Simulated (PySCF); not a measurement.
# TaBr6 (-3): ligand-field states

Wanted: ligand-field states for TaBr6 (-3).

Computed with PySCF 2.14.0 and routines of our own; the level stands in each step. Atoms count from 0.

### Step 1. The starting structure

7 atoms, charge -3, states of the metal's open shell are computed; geometry from: model geometry, bond lengths from ionic radii.

### Step 2. Ligand-field states: state-averaged CASSCF in water

The job: settings as JSON, then the geometry in Å.

```
{"job": {"kind": "lf", "basis": {"metal": "x2c-TZVPall", "ligand": "x2c-SVPall"}, "nevpt": true, "solvent": "water"}, "charge": -3, "metal": "Ta", "open_shell": "d2"}
Ta     0.000000     0.000000     0.000000
Br     1.824335    -1.053280     1.489564
Br     0.000000     2.106561     1.489564
Br    -1.824335    -1.053280     1.489564
Br     1.824335     1.053280    -1.489564
Br    -1.824335     1.053280    -1.489564
Br    -0.000000    -2.106561    -1.489564
```

Method: state-averaged CASSCF of the metal d shell, SC-NEVPT2 on the averaged canonical orbitals, state-interaction spin-orbit coupling.

Launch:

```
$ OMP_NUM_THREADS=1 python lf_run.py task.json out
```

This one command runs all jobs of the session in turn.

The program printed:

```text
basis functions 273, electrons 286, active (2e, 5o)
stage 1: DIIS on the effective Fock matrix, level shift 0.30
cycle   1  E = -31224.4821053285  dE = -3.122e+04  max|g| = 1.816e+00
cycle   2  E = -31223.7954256542  dE =  6.867e-01  max|g| = 1.256e+00
cycle   3  E = -31225.4727593949  dE = -1.677e+00  max|g| = 8.305e-01
cycle   4  E = -31226.3391086547  dE = -8.663e-01  max|g| = 3.210e-01
cycle   5  E = -31226.4794110430  dE = -1.403e-01  max|g| = 4.481e-02
cycle   6  E = -31226.4843908748  dE = -4.980e-03  max|g| = 2.241e-02
cycle   7  E = -31226.4858366303  dE = -1.446e-03  max|g| = 1.064e-02
cycle   8  E = -31226.4862061241  dE = -3.695e-04  max|g| = 4.869e-03
cycle   9  E = -31226.4862758494  dE = -6.973e-05  max|g| = 2.549e-03
cycle  10  E = -31226.4862933843  dE = -1.753e-05  max|g| = 1.591e-03
cycle  11  E = -31226.4862979420  dE = -4.558e-06  max|g| = 7.435e-04
cycle  12  E = -31226.4862991367  dE = -1.195e-06  max|g| = 3.675e-04
cycle  13  E = -31226.4862994542  dE = -3.175e-07  max|g| = 1.979e-04
cycle  14  E = -31226.4862995361  dE = -8.187e-08  max|g| = 1.080e-04
cycle  15  E = -31226.4862995583  dE = -2.222e-08  max|g| = 5.793e-05
cycle  16  E = -31226.4862995646  dE = -6.312e-09  max|g| = 3.048e-05
cycle  17  E = -31226.4862995662  dE = -1.597e-09  max|g| = 1.609e-05
cycle  18  E = -31226.4862995666  dE = -3.965e-10  max|g| = 8.175e-06
converged average energy = -31226.4862995666

 mult deg   label        CASSCF/cm-1   NEVPT2/cm-1
   3   1   3F                  0.0           0.0
   3   1   3F                  2.2           2.3
   3   1   3F                  9.7          10.1
   1   1   1D               8219.6        6746.4
   1   1   1D               8224.1        6751.3
   1   1   1D               8229.8        6756.4
   1   1   1G               8296.0        6981.1
   1   1   1G               8303.7        6988.0
   1   1   1A1g            18976.6       15822.3
   3   1   3F              20856.7       22630.5
   3   2   3F              20860.1       22635.9
   3   1   3P              27744.3       27618.6
   3   1   3P              27748.6       27622.7
   3   1   3P              27756.0       27623.3
   1   2   1G              29358.2       29317.6
   1   1   1G              29361.5       29321.9
   1   1   1G              31410.4       31309.5
   1   1   1G              31414.2       31313.0
   1   1   1G              31422.0       31315.7
   3   1   3A2g            42961.7       46069.6
   1   1   1D              51440.8       52726.8
   1   1   1D              51443.0       52728.9
   1   1   1A1g            61171.9       59612.6

spin-orbit levels / cm-1
      0.00  x1  3F 0.61 3F 0.17 3F 0.16
      3.33  x1  3F 0.47 3F 0.45 1G 0.04
    172.53  x1  3F 0.48 3F 0.46 1D 0.03
    175.33  x1  3F 0.44 3F 0.39 3F 0.13
    177.37  x1  3F 0.55 3F 0.34 3F 0.06
   2851.79  x1  3F 0.50 3F 0.50
   2855.63  x1  3F 0.50 3F 0.49
   2856.75  x1  3F 0.50 3F 0.49
   3645.72  x1  3F 0.32 3F 0.32 3F 0.32
   8498.55  x1  1D 0.94
   8503.16  x1  1D 0.94
   8507.86  x1  1D 0.94
   8936.67  x1  1G 0.95
   8942.79  x1  1G 0.95
  17756.56  x1  1A1g 0.93
  23545.31  x1  3F 0.67 3F 0.33
  24057.86  x1  3F 0.48 3F 0.47
  24058.69  x1  3F 0.48 3F 0.47
  24060.30  x1  3F 0.95
  24834.58  x1  3F 0.48 3F 0.47
  24834.91  x1  3F 0.48 3F 0.47
  24838.26  x1  3F 0.94
  24915.54  x1  3F 0.47 3F 0.46
  24917.84  x1  3F 0.79 3F 0.14
  28274.52  x1  3P 0.32 3P 0.32 3P 0.31
  28840.35  x1  3P 0.48 3P 0.39 3P 0.08
  28841.06  x1  3P 0.48 3P 0.39 3P 0.08
  28842.82  x1  3P 0.48 3P 0.48
  29324.37  x1  1G 0.36 3P 0.31 3P 0.31
  29324.41  x1  1G 0.34 3P 0.32 3P 0.30
```

Wall time 3.4 min (1 thread of Arm Neoverse N1, shared host); peak memory 1.1 GiB.

Warnings kept with the result: strongly covalent, metal-shell active space is small for this complex; spin Hamiltonian not valid, low-lying orbital states.

Key values:

| quantity | value |
| --- | --- |
| spin-orbit constant ζ | 1849 cm⁻¹ |

Powder susceptibility:

| T (K) | χT (cm³ K/mol) | μ(eff) |
| --- | --- | --- |
| 2 | 0.002 | 0.12 |
| 5 | 0.004 | 0.18 |
| 10 | 0.009 | 0.26 |
| 20 | 0.017 | 0.37 |
| 30 | 0.026 | 0.45 |
| 50 | 0.043 | 0.59 |
| 75 | 0.064 | 0.72 |
| 100 | 0.083 | 0.81 |
| 150 | 0.113 | 0.95 |
| 200 | 0.136 | 1.04 |
| 250 | 0.155 | 1.11 |
| 300 | 0.173 | 1.18 |

### Step 3. Ligand-field states: state-averaged CASSCF (polar angle and twist at [50, 60]°) in water

The job: settings as JSON, then the geometry in Å.

```
{"job": {"kind": "lf", "basis": {"metal": "x2c-TZVPall", "ligand": "x2c-SVPall"}, "nevpt": true, "solvent": "water", "reuse": true}, "charge": -3, "metal": "Ta", "open_shell": "d2"}
Ta     0.000000     0.000000     0.000000
Br     1.711608    -0.988197     1.658392
Br     0.000000     1.976395     1.658392
Br    -1.711608    -0.988197     1.658392
Br     1.711608     0.988197    -1.658392
Br    -1.711608     0.988197    -1.658392
Br    -0.000000    -1.976395    -1.658392
```

Method: state-averaged CASSCF of the metal d shell, SC-NEVPT2 on the averaged canonical orbitals, state-interaction spin-orbit coupling.

The program printed:

```text
basis functions 273, electrons 286, active (2e, 5o)
start from the orbitals of the previous structure
stage 1: DIIS on the effective Fock matrix, level shift 0.30
cycle   1  E = -31223.8042912890  dE = -3.122e+04  max|g| = 9.276e+01
cycle   2  E = -31226.3216018234  dE = -2.517e+00  max|g| = 3.832e-01
cycle   3  E = -31226.4464676522  dE = -1.249e-01  max|g| = 9.958e-02
cycle   4  E = -31226.4643220684  dE = -1.785e-02  max|g| = 4.541e-02
cycle   5  E = -31226.4685549839  dE = -4.233e-03  max|g| = 2.822e-02
cycle   6  E = -31226.4696535896  dE = -1.099e-03  max|g| = 1.538e-02
cycle   7  E = -31226.4700466817  dE = -3.931e-04  max|g| = 8.333e-03
cycle   8  E = -31226.4702011646  dE = -1.545e-04  max|g| = 4.845e-03
cycle   9  E = -31226.4702506065  dE = -4.944e-05  max|g| = 3.002e-03
cycle  10  E = -31226.4702661903  dE = -1.558e-05  max|g| = 1.750e-03
cycle  11  E = -31226.4702711643  dE = -4.974e-06  max|g| = 9.711e-04
cycle  12  E = -31226.4702728100  dE = -1.646e-06  max|g| = 5.259e-04
cycle  13  E = -31226.4702732886  dE = -4.786e-07  max|g| = 2.787e-04
cycle  14  E = -31226.4702734337  dE = -1.451e-07  max|g| = 1.455e-04
cycle  15  E = -31226.4702734740  dE = -4.026e-08  max|g| = 7.523e-05
cycle  16  E = -31226.4702734860  dE = -1.202e-08  max|g| = 4.174e-05
cycle  17  E = -31226.4702734896  dE = -3.620e-09  max|g| = 2.310e-05
cycle  18  E = -31226.4702734907  dE = -1.080e-09  max|g| = 1.277e-05
cycle  19  E = -31226.4702734910  dE = -3.056e-10  max|g| = 7.102e-06
converged average energy = -31226.4702734910

 mult deg   label        CASSCF/cm-1   NEVPT2/cm-1
   3   1   3F                  0.0           0.0
   3   1   3F                  8.2           9.5
   3   1   3A2g              412.9         489.7
   1   1   1A1g             7151.5        5808.7
   1   1   1G               8138.6        7000.4
   1   1   1G               8144.2        7006.6
   1   1   1G               9217.5        7599.3
   1   1   1G               9220.4        7603.3
   1   1   1A1g            19135.5       15977.6
   3   1   3A1g            20965.2       22979.7
   3   2   3Eg             21278.8       23120.3
   3   1   3A2g            27144.6       27426.5
   3   1   3P              28421.4       28296.8
   3   1   3P              28431.5       28307.3
   1   2   1Eg             29378.7       29491.0
   1   1   1A1g            29847.0       30005.7
   1   1   1A2g            31564.1       31656.9
   1   1   1G              31879.7       31793.2
   1   1   1G              31890.8       31804.3
   3   1   3A2g            43634.7       46876.3
   1   1   1D              52023.4       53479.9
   1   1   1D              52027.4       53483.1
   1   1   1A1g            61675.2       60291.1

spin-orbit levels / cm-1
      0.00  x1  3F 0.49 3F 0.45
      1.80  x1  3F 0.48 3F 0.46
    403.58  x1  3F 0.57 3A2g 0.35 1G 0.03
    406.80  x1  3F 0.57 3A2g 0.35 1G 0.03
    576.99  x1  3A2g 0.62 3F 0.16 3F 0.15
   3025.41  x1  3F 0.48 3F 0.41 3A2g 0.11
   3026.86  x1  3A2g 0.60 3F 0.39
   3031.74  x1  3A2g 0.49 3F 0.41 3F 0.09
   3775.98  x1  3F 0.33 3F 0.33 3A2g 0.30
   7713.68  x1  1A1g 0.92 3A2g 0.06
   8837.98  x1  1G 0.92 1G 0.04
   8841.75  x1  1G 0.92 1G 0.04
   9437.63  x1  1G 0.91 1G 0.04
   9443.15  x1  1G 0.91 1G 0.04
  17925.36  x1  1A1g 0.93
  24001.06  x1  3Eg 0.69 3A1g 0.31
  24441.25  x1  3A1g 0.62 3Eg 0.30 3A2g 0.03
  24441.58  x1  3A1g 0.63 3Eg 0.30 3A2g 0.03
  24447.04  x1  3Eg 0.96
  25122.74  x1  3A1g 0.66 3Eg 0.30
  25132.00  x1  3Eg 0.65 3A1g 0.28 3A2g 0.03
  25132.55  x1  3Eg 0.65 3A1g 0.28 3A2g 0.03
  25554.38  x1  3Eg 0.95
  25554.82  x1  3Eg 0.95
  28558.42  x1  3A2g 0.60 3P 0.16 3P 0.16
  29109.53  x1  3A2g 0.55 3P 0.37
  29113.46  x1  3A2g 0.56 3P 0.37
  29478.47  x1  3P 0.49 3P 0.47
  29701.80  x1  3P 0.28 3P 0.25 1A1g 0.24
  29749.85  x1  1Eg 0.40 3P 0.28 3A2g 0.17
```

It took 3.3 min on 1 thread of Arm Neoverse N1, shared host; peak memory 0.63 GiB.

Warnings kept with the result: strongly covalent, metal-shell active space is small for this complex; spin Hamiltonian not valid, low-lying orbital states.

In short:

| quantity | value |
| --- | --- |
| spin-orbit constant ζ | 1842 cm⁻¹ |

Powder susceptibility:

| T (K) | χT (cm³ K/mol) | μ(eff) |
| --- | --- | --- |
| 2 | 0.036 | 0.54 |
| 20 | 0.050 | 0.63 |
| 100 | 0.087 | 0.84 |
| 300 | 0.170 | 1.17 |

### Step 4. Ligand-field states: state-averaged CASSCF (polar angle and twist at [59, 60]°) in water

The job: settings as JSON, then the geometry in Å.

```
{"job": {"kind": "lf", "basis": {"metal": "x2c-TZVPall", "ligand": "x2c-SVPall"}, "nevpt": true, "solvent": "water", "reuse": true}, "charge": -3, "metal": "Ta", "open_shell": "d2"}
Ta     0.000000     0.000000     0.000000
Br     1.915208    -1.105746     1.328798
Br     0.000000     2.211492     1.328798
Br    -1.915208    -1.105746     1.328798
Br     1.915208     1.105746    -1.328798
Br    -1.915208     1.105746    -1.328798
Br    -0.000000    -2.211492    -1.328798
```

Level: state-averaged CASSCF of the metal d shell, SC-NEVPT2 on the averaged canonical orbitals, state-interaction spin-orbit coupling.

The program printed:

```text
basis functions 273, electrons 286, active (2e, 5o)
start from the orbitals of the previous structure
stage 1: DIIS on the effective Fock matrix, level shift 0.30
cycle   1  E = -31219.4640083701  dE = -3.122e+04  max|g| = 1.962e+02
cycle   2  E = -31226.0440574482  dE = -6.580e+00  max|g| = 5.598e-01
cycle   3  E = -31226.3994974580  dE = -3.554e-01  max|g| = 1.676e-01
cycle   4  E = -31226.4514418246  dE = -5.194e-02  max|g| = 8.262e-02
cycle   5  E = -31226.4677147568  dE = -1.627e-02  max|g| = 5.037e-02
cycle   6  E = -31226.4721029609  dE = -4.388e-03  max|g| = 3.003e-02
cycle   7  E = -31226.4736001650  dE = -1.497e-03  max|g| = 1.882e-02
cycle   8  E = -31226.4741741143  dE = -5.739e-04  max|g| = 1.080e-02
cycle   9  E = -31226.4743576737  dE = -1.836e-04  max|g| = 6.193e-03
cycle  10  E = -31226.4744171207  dE = -5.945e-05  max|g| = 3.502e-03
cycle  11  E = -31226.4744359318  dE = -1.881e-05  max|g| = 2.034e-03
cycle  12  E = -31226.4744424281  dE = -6.496e-06  max|g| = 1.126e-03
cycle  13  E = -31226.4744442136  dE = -1.786e-06  max|g| = 6.152e-04
cycle  14  E = -31226.4744448081  dE = -5.945e-07  max|g| = 3.366e-04
cycle  15  E = -31226.4744449741  dE = -1.660e-07  max|g| = 1.896e-04
cycle  16  E = -31226.4744450250  dE = -5.084e-08  max|g| = 1.066e-04
cycle  17  E = -31226.4744450410  dE = -1.604e-08  max|g| = 5.916e-05
cycle  18  E = -31226.4744450462  dE = -5.184e-09  max|g| = 3.277e-05
cycle  19  E = -31226.4744450479  dE = -1.659e-09  max|g| = 2.060e-05
cycle  20  E = -31226.4744450484  dE = -5.348e-10  max|g| = 1.449e-05
cycle  21  E = -31226.4744450486  dE = -2.183e-10  max|g| = 1.004e-05
cycle  22  E = -31226.4744450487  dE = -4.729e-11  max|g| = 7.028e-06
converged average energy = -31226.4744450487

 mult deg   label        CASSCF/cm-1   NEVPT2/cm-1
   3   1   3F                  0.0           0.0
   3   1   3F                  3.0           3.3
   3   1   3A2g              -66.8          98.5
   1   1   1D               7434.5        6222.5
   1   1   1D               7437.3        6225.7
   1   1   1A1g             8794.4        7194.8
   1   2   1Eg              8689.3        7333.8
   1   1   1A1g            18990.6       15885.7
   3   2   3Eg             20784.5       22689.9
   3   1   3A1g            21293.1       23160.7
   3   2   3Eg             27467.7       27542.4
   3   1   3A2g            28502.2       28457.8
   1   2   1Eg             29191.2       29309.0
   1   1   1A1g            29476.0       29552.1
   1   2   1Eg             31556.7       31561.0
   1   1   1A2g            31783.0       31812.2
   3   1   3A2g            43411.0       46628.4
   1   2   1Eg             51783.5       53229.8
   1   1   1A1g            61430.1       60033.3

spin-orbit levels / cm-1
      0.00  x1  3F 0.48 3A2g 0.44 3F 0.03
      1.38  x1  3F 0.48 3A2g 0.44 3F 0.03
     84.77  x1  3A2g 0.57 3F 0.20 3F 0.19
    271.63  x1  3F 0.47 3F 0.45 3A2g 0.03
    271.67  x1  3F 0.47 3F 0.44 3A2g 0.03
   2643.48  x1  3F 0.50 3F 0.50
   2948.28  x1  3F 0.50 3A2g 0.49
   2949.95  x1  3F 0.50 3A2g 0.49
   3643.33  x1  3A2g 0.40 3F 0.28 3F 0.28
   8032.30  x1  1D 0.94
   8035.19  x1  1D 0.94
   8903.27  x1  1A1g 0.95
   9221.15  x1  1Eg 0.94
   9221.23  x1  1Eg 0.94
  17793.76  x1  1A1g 0.93
  23745.92  x1  3Eg 0.72 3A1g 0.28
  24152.10  x1  3Eg 0.68 3A1g 0.27
  24152.40  x1  3Eg 0.68 3A1g 0.27
  24210.13  x1  3Eg 0.94
  24650.42  x1  3Eg 0.94 3Eg 0.03
  24650.58  x1  3Eg 0.94 3Eg 0.03
  25315.92  x1  3A1g 0.68 3Eg 0.26 3Eg 0.03
  25357.25  x1  3A1g 0.69 3Eg 0.26
  25357.60  x1  3A1g 0.69 3Eg 0.26
  28388.61  x1  3Eg 0.82 3A2g 0.12 1A1g 0.04
  28767.32  x1  3Eg 0.95
  29118.56  x1  3Eg 0.53 3A2g 0.35 1Eg 0.09
  29119.52  x1  3Eg 0.53 3A2g 0.35 1Eg 0.09
  29379.06  x1  3Eg 0.69 1Eg 0.27
  29379.17  x1  3Eg 0.69 1Eg 0.27
```

Wall time 3.8 min (1 thread of Arm Neoverse N1, shared host); peak memory 0.65 GiB.

Warnings kept with the result: strongly covalent, metal-shell active space is small for this complex; spin Hamiltonian not valid, low-lying orbital states.

Key values:

| quantity | value |
| --- | --- |
| spin-orbit constant ζ | 1844 cm⁻¹ |

Powder susceptibility:

| T (K) | χT (cm³ K/mol) | μ(eff) |
| --- | --- | --- |
| 2 | 0.012 | 0.31 |
| 20 | 0.031 | 0.50 |
| 100 | 0.088 | 0.84 |
| 300 | 0.171 | 1.17 |

### Step 5. Ligand-field states: state-averaged CASSCF (polar angle and twist at [54.7356, 45]°) in water

The job: settings as JSON, then the geometry in Å.

```
{"job": {"kind": "lf", "basis": {"metal": "x2c-TZVPall", "ligand": "x2c-SVPall"}, "nevpt": true, "solvent": "water", "reuse": true}, "charge": -3, "metal": "Ta", "open_shell": "d2"}
Ta     0.000000     0.000000     0.000000
Br     1.946209    -0.806146     1.489564
Br    -0.274961     2.088539     1.489564
Br    -1.671247    -1.282393     1.489564
Br     1.946209     0.806146    -1.489564
Br    -1.671247     1.282393    -1.489564
Br    -0.274961    -2.088539    -1.489564
```

Level: state-averaged CASSCF of the metal d shell, SC-NEVPT2 on the averaged canonical orbitals, state-interaction spin-orbit coupling.

The program printed:

```text
basis functions 273, electrons 286, active (2e, 5o)
start from the orbitals of the previous structure
stage 1: DIIS on the effective Fock matrix, level shift 0.30
cycle   1  E = -31221.5851392653  dE = -3.122e+04  max|g| = 9.897e+01
cycle   2  E = -31226.1410023479  dE = -4.556e+00  max|g| = 5.216e-01
cycle   3  E = -31226.4227109493  dE = -2.817e-01  max|g| = 1.239e-01
cycle   4  E = -31226.4634938352  dE = -4.078e-02  max|g| = 5.222e-02
cycle   5  E = -31226.4738404862  dE = -1.035e-02  max|g| = 3.203e-02
cycle   6  E = -31226.4763801845  dE = -2.540e-03  max|g| = 1.798e-02
cycle   7  E = -31226.4772257900  dE = -8.456e-04  max|g| = 1.053e-02
cycle   8  E = -31226.4775149728  dE = -2.892e-04  max|g| = 5.624e-03
cycle   9  E = -31226.4776032664  dE = -8.829e-05  max|g| = 3.301e-03
cycle  10  E = -31226.4776304415  dE = -2.718e-05  max|g| = 2.140e-03
cycle  11  E = -31226.4776388161  dE = -8.375e-06  max|g| = 1.368e-03
cycle  12  E = -31226.4776416784  dE = -2.862e-06  max|g| = 8.317e-04
cycle  13  E = -31226.4776424853  dE = -8.069e-07  max|g| = 5.026e-04
cycle  14  E = -31226.4776427568  dE = -2.715e-07  max|g| = 2.950e-04
cycle  15  E = -31226.4776428340  dE = -7.719e-08  max|g| = 1.736e-04
cycle  16  E = -31226.4776428580  dE = -2.399e-08  max|g| = 1.007e-04
cycle  17  E = -31226.4776428657  dE = -7.698e-09  max|g| = 5.746e-05
cycle  18  E = -31226.4776428681  dE = -2.441e-09  max|g| = 3.262e-05
cycle  19  E = -31226.4776428690  dE = -8.076e-10  max|g| = 1.850e-05
cycle  20  E = -31226.4776428692  dE = -2.583e-10  max|g| = 1.035e-05
cycle  21  E = -31226.4776428693  dE = -6.548e-11  max|g| = 5.846e-06
converged average energy = -31226.4776428693

 mult deg   label        CASSCF/cm-1   NEVPT2/cm-1
   3   1   3F                  0.0           0.0
   3   1   3F                  2.3           2.8
   3   1   3A2               776.8         780.0
   1   1   1A1              8023.2        6510.0
   1   2   1E               8309.0        6888.0
   1   2   1E               8859.2        7490.8
   1   1   1A1             19074.9       15965.0
   3   2   3E              20176.9       21880.3
   3   1   3A1             20420.9       22151.1
   3   1   3A2             26974.7       26854.5
   3   1   3P              27136.0       26915.6
   3   1   3P              27139.8       26920.1
   1   2   1E              28635.2       28495.3
   1   1   1A1             28995.9       28886.1
   1   1   1G              30692.7       30519.2
   1   1   1G              30696.4       30523.5
   1   1   1A2             31021.1       30834.5
   3   1   3A2             41489.0       44469.5
   1   2   1E              49906.5       51065.4
   1   1   1A1             59648.9       57925.8

spin-orbit levels / cm-1
      0.00  x1  3F 0.49 3F 0.45
      0.76  x1  3F 0.48 3F 0.45
    332.83  x1  3F 0.60 3A2 0.32 1E 0.04
    333.62  x1  3F 0.60 3A2 0.32 1E 0.04
    595.19  x1  3A2 0.54 3F 0.20 3F 0.20
   2792.91  x1  3F 0.50 3F 0.50
   3164.25  x1  3A2 0.63 3F 0.36
   3165.21  x1  3A2 0.63 3F 0.36
   3825.69  x1  3A2 0.40 3F 0.28 3F 0.28
   8182.85  x1  1A1 0.93 3A2 0.03
   8640.03  x1  1E 0.90 1E 0.04
   8640.55  x1  1E 0.90 1E 0.04
   9221.98  x1  1E 0.91 1E 0.04
   9224.80  x1  1E 0.91 1E 0.04
  17780.72  x1  1A1 0.92
  22791.83  x1  3E 0.76 3A1 0.24
  23235.22  x1  3E 0.95
  23343.93  x1  3E 0.61 3A1 0.34
  23344.90  x1  3E 0.61 3A1 0.34
  24036.60  x1  3E 0.85 3A1 0.11
  24037.60  x1  3E 0.84 3A1 0.11
  24180.53  x1  3A1 0.49 3E 0.44
  24182.16  x1  3A1 0.49 3E 0.44
  24195.97  x1  3A1 0.73 3E 0.23
  27481.40  x1  3P 0.31 3A2 0.31 3P 0.31
  28026.67  x1  3P 0.48 3P 0.48
  28035.72  x1  3P 0.52 3A2 0.42
  28038.01  x1  3P 0.52 3A2 0.42
  28511.58  x1  1E 0.38 3P 0.26 3P 0.18
  28511.64  x1  1E 0.38 3P 0.26 3P 0.19
```

It took 3.5 min on 1 thread of Arm Neoverse N1, shared host; peak memory 0.68 GiB.

Warnings kept with the result: strongly covalent, metal-shell active space is small for this complex; spin Hamiltonian not valid, low-lying orbital states.

From this job:

| quantity | value |
| --- | --- |
| spin-orbit constant ζ | 1832 cm⁻¹ |

Powder susceptibility:

| T (K) | χT (cm³ K/mol) | μ(eff) |
| --- | --- | --- |
| 2 | 0.057 | 0.67 |
| 20 | 0.068 | 0.74 |
| 100 | 0.111 | 0.94 |
| 300 | 0.191 | 1.24 |

(Part 1 of 2 ends here.)
